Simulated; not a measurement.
# C₅H₇ (charge +1), SMILES C1=CCC[CH+]1: energies of removing a hydrogen

With the DFT code, driven from Python.

Contents of `c5h7.xyz`:
```text
12

C     1.11580    0.83560   -0.11140
C    -0.14980    1.25880   -0.14240
C    -1.12500    0.13220    0.00050
C    -0.23810   -1.11120    0.13080
C     1.15870   -0.58440    0.05090
H     1.99320    1.46040   -0.19530
H    -0.44740    2.29170   -0.25680
H    -1.75110    0.26710    0.88850
H    -1.77570    0.06440   -0.87750
H    -0.40830   -1.61980    1.08530
H    -0.43280   -1.82230   -0.67860
H     2.06060   -1.17270    0.10590
```

Run as a notebook:

**Cell 1**
```python
import dft as az
```

**Cell 2**
```python
def energy(molecule, charge=0, unpaired=0):
    calc = (
        molecule.calculation()
        .basis(gaussian="def2-SVP")
        .functional("pbe0", dispersion="d4")
    )
    if charge:
        calc = calc.charge(charge)
    if unpaired:
        calc = calc.spin("collinear", total=unpaired)
    return calc.run(threads=1, backend="cpu").report["free_energy_ev"]

def without(molecule, index):
    rest = az.Crystal.molecule()
    for i, site in enumerate(molecule.cartesian_sites):
        if i != index:
            rest = rest.atom(site.symbol, site.position_ang)
    return rest
```

**Cell 3**
```python
system = az.Crystal.molecule_from_extxyz("c5h7.xyz")
```

**Cell 4**
```python
whole = energy(system, 1)
hydrogen = energy(az.Crystal.molecule().atom("H", (0, 0, 0)), 0, 1)
print(f"E(molecule) = {whole:.5f} eV, E(H) = {hydrogen:.5f} eV")
for index in [11, 10]:
    radical = energy(without(system, index), 1, 1)
    print(f"H{index}: homolysis {(radical + hydrogen - whole):.3f} eV")
```
Output:
```text
E(molecule) = -5280.57116 eV, E(H) = -13.61361 eV
H11: homolysis 5.380 eV
H10: homolysis 4.609 eV
```

Caveats:
- Total energies depend on the basis set; only differences at equal settings carry meaning.
- The geometry is a force-field or estimated start, not a minimum of this method, and the basis set is short of its limit. All parts are taken at fixed geometry, without zero-point energy.
- The whole script took 22 s on 1 thread of Arm Neoverse N1, on a shared host, peak memory 0.3 GiB.
